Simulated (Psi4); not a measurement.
# BLYP/def2-TZVP run of GeClF (SMILES [F][Ge][Cl])

What is the vertical ionisation energy of GeClF at BLYP/def2-TZVP? 

Program for the calculation: Psi4 1.11.

**1. Starting point**

GeClF has 3 atoms, charge 0, and is taken as a singlet. As SMILES, `[F][Ge][Cl]`. The shape is that of a PBE0-D4/def2-TZVP optimisation.

Bond lengths: F1–Ge2 1.748 Å, Ge2–Cl3 2.180 Å. Angles: F1–Ge2–Cl3 98.3°.

**2. A single-point energy at BLYP/def2-TZVP**

Contents of job.in:

```
memory 2200 MB

molecule {
  F
  Ge 1 1.748003
  Cl 2 2.179677 1 98.34974
  symmetry c1
}

set globals {
  basis def2-TZVP
  puream true
  e_convergence 1e-09
  d_convergence 1e-08
  scf_type pk
  dft_radial_points 99
  dft_spherical_points 590
}

result = energy("blyp")
```

Started as:

```bash
psi4 -i job.in -o job.out -n 1
```

job.out:

```text
[...]
  Running in c1 symmetry.
[...]
  Nuclear repulsion =  246.377398601329787
[...]
  Multiplicity = 1
[...]
  Nalpha       = 29
  Nbeta        = 29
[...]
    Number of basis functions: 116
[...]
   @RKS iter   1: -2635.72129271135282   -1.81559e+00   2.68941e-02 DIIS/ADIIS
[...]
   @RKS iter  13: -2637.25207577377296   -1.45519e-11   5.91637e-09 DIIS
[...]
    Orbital Energies [Eh]
    ---------------------
    Doubly Occupied:
       1A   -397.237782     2A   -100.714234     3A    -49.237418
       4A    -43.863341     5A    -43.861328     6A    -43.860404
       7A    -24.266238     8A     -9.163825     9A     -6.990534
      10A     -6.987742    11A     -6.985706    12A     -6.013250
      13A     -4.236675    14A     -4.231646    15A     -4.228513
      16A     -1.153937    17A     -1.143638    18A     -1.143609
      19A     -1.141201    20A     -1.137250    21A     -1.039576
      22A     -0.739510    23A     -0.483518    24A     -0.374879
      25A     -0.362423    26A     -0.355755    27A     -0.294904
      28A     -0.284848    29A     -0.262302
[...]
  @RKS Final Energy: -2637.25207577377296
   => Energetics <=
    Nuclear Repulsion Energy =            246.3773986013297872
    One-Electron Energy =               -4160.4283769085586755
    Two-Electron Energy =                1394.6210656444382039
    DFT Exchange-Correlation Energy =    -117.8221631109823733
    Empirical Dispersion Energy =           0.0000000000000000
    VV10 Nonlocal Energy =                  0.0000000000000000
    Total Energy =                      -2637.2520757737729582
[...]
 Multipole Moments:
 ------------------------------------------------------------------------------------
     Multipole            Electronic (a.u.)      Nuclear  (a.u.)        Total (a.u.)
 ------------------------------------------------------------------------------------
 L = 1.  Multiply by 2.5417464519 to convert [e a0] to [Debye]
 Dipole X            :         -5.2797785            4.6496097           -0.6301688
 Dipole Y            :         -1.1627704            0.5854862           -0.5772843
 Dipole Z            :         -0.0000000            0.0000000           -0.0000000
 Magnitude           :                                                    0.8546168
[...]
```

It took 19 s on 1 thread of Intel Xeon Platinum 8259CL at 2.50GHz (Skylake/Cascade Lake), shared host; peak memory 0.73 GiB.

**3. The doublet cation, same level**

Contents of clfge.in:

```
memory 2200 MB

molecule mol {
  1 2
  F      0.110400     1.418700     0.206200
  Ge    -0.762800     0.035600    -0.410300
  Cl     0.641600    -1.519100     0.191000
  symmetry c1
  no_reorient
  no_com
}

set basis def2-TZVP
set reference uks
set puream true
set e_convergence 1e-09
set d_convergence 1e-08
set scf_type pk
set dft_radial_points 99
set dft_spherical_points 590
set maxiter 100

E, wfn = energy('blyp', return_wfn=True)
oeprop(wfn, 'WIBERG_LOWDIN_INDICES', 'QUADRUPOLE', 'DIPOLE')
```

Started as:

```bash
psi4 -n 1 clfge.in clfge.out
```

clfge.out:

```text
[...]
  Running in c1 symmetry.
[...]
  Nuclear repulsion =  246.377351934708969
[...]
  Multiplicity = 2
[...]
  Nalpha       = 29
  Nbeta        = 28
[...]
    Number of basis functions: 116
[...]
   @UKS iter   1: -2635.22028466716847   -1.31458e+00   2.70402e-02 DIIS/ADIIS
[...]
   @UKS iter  18: -2636.86450155193052   -2.72848e-12   1.99603e-09 DIIS
[...]
   @S^2 Observed:                7.528536542E-01
[...]
    Orbital Energies [Eh]
    ---------------------
    Alpha Occupied:
       1A   -397.539796     2A   -101.009587     3A    -49.536888
       4A    -44.163063     5A    -44.161209     6A    -44.160217
       7A    -24.538166     8A     -9.454924     9A     -7.288829
      10A     -7.275923    11A     -7.275574    12A     -6.312437
      13A     -4.536023    14A     -4.530593    15A     -4.528171
      16A     -1.448807    17A     -1.442953    18A     -1.442101
      19A     -1.440127    20A     -1.436522    21A     -1.304033
      22A     -1.018471    23A     -0.754590    24A     -0.646827
      25A     -0.612626    26A     -0.612323    27A     -0.552962
      28A     -0.547384    29A     -0.546684
    Alpha Virtual:
[...]
  @UKS Final Energy: -2636.86450155193052
   => Energetics <=
    Nuclear Repulsion Energy =            246.3773519347089689
    One-Electron Energy =               -4143.9173318486973585
    Two-Electron Energy =                1378.1653198073040585
    DFT Exchange-Correlation Energy =    -117.4898414452463413
    Empirical Dispersion Energy =           0.0000000000000000
    VV10 Nonlocal Energy =                  0.0000000000000000
    Total Energy =                      -2636.8645015519305161
  UHF NO Occupations:
  HONO-2 :   27  A 1.9997999
  HONO-1 :   28  A 1.9990734
[...]
 Multipole Moments:
 ------------------------------------------------------------------------------------
     Multipole            Electronic (a.u.)      Nuclear  (a.u.)        Total (a.u.)
 ------------------------------------------------------------------------------------
 L = 1.  Multiply by 2.5417464519 to convert [e a0] to [Debye]
 Dipole X            :         22.4348140          -23.6382062           -1.2033922
 Dipole Y            :         21.7307675          -22.5202442           -0.7894767
 Dipole Z            :         14.4337869          -15.1684537           -0.7346668
 Magnitude           :                                                    1.6159089
 L = 2.  Multiply by 1.3450342976 to convert [e a0^2] to [Debye ang]
 Quadrupole XX       :       -109.9487837           91.8741984          -18.0745852
 Quadrupole XY       :         55.3088852          -57.2387732           -1.9298880
[...]
```

Wall time 33 s (1 thread of Intel Xeon Platinum 8259CL at 2.50GHz (Skylake/Cascade Lake), shared host); peak memory 0.72 GiB.

**4. Summary of results**

Level: BLYP/def2-TZVP.

| quantity | value |
| --- | --- |
| singlet GeClF: total energy | -2637.25208 Eh |
| singlet GeClF: dipole moment | 2.17 D |
| singlet GeClF: HOMO energy | -7.14 eV |
| singlet GeClF: LUMO energy | -3.50 eV |
| singlet GeClF: HOMO–LUMO gap | 3.64 eV |
| doublet cation: total energy | -2636.86450 Eh |
| doublet cation: HOMO energy (highest over α and β) | -14.64 eV |
| doublet cation: LUMO energy (lowest over α and β) | -13.98 eV |
| doublet cation: ⟨S²⟩ | 0.753 |
| vertical ionisation energy (to the doublet cation) | 10.546 eV |

What this shows: The vertical ionisation energy comes to 10.55 eV (1018 kJ/mol). The negative HOMO energy of the first species, 7.14 eV, lies 3.41 eV below that difference.
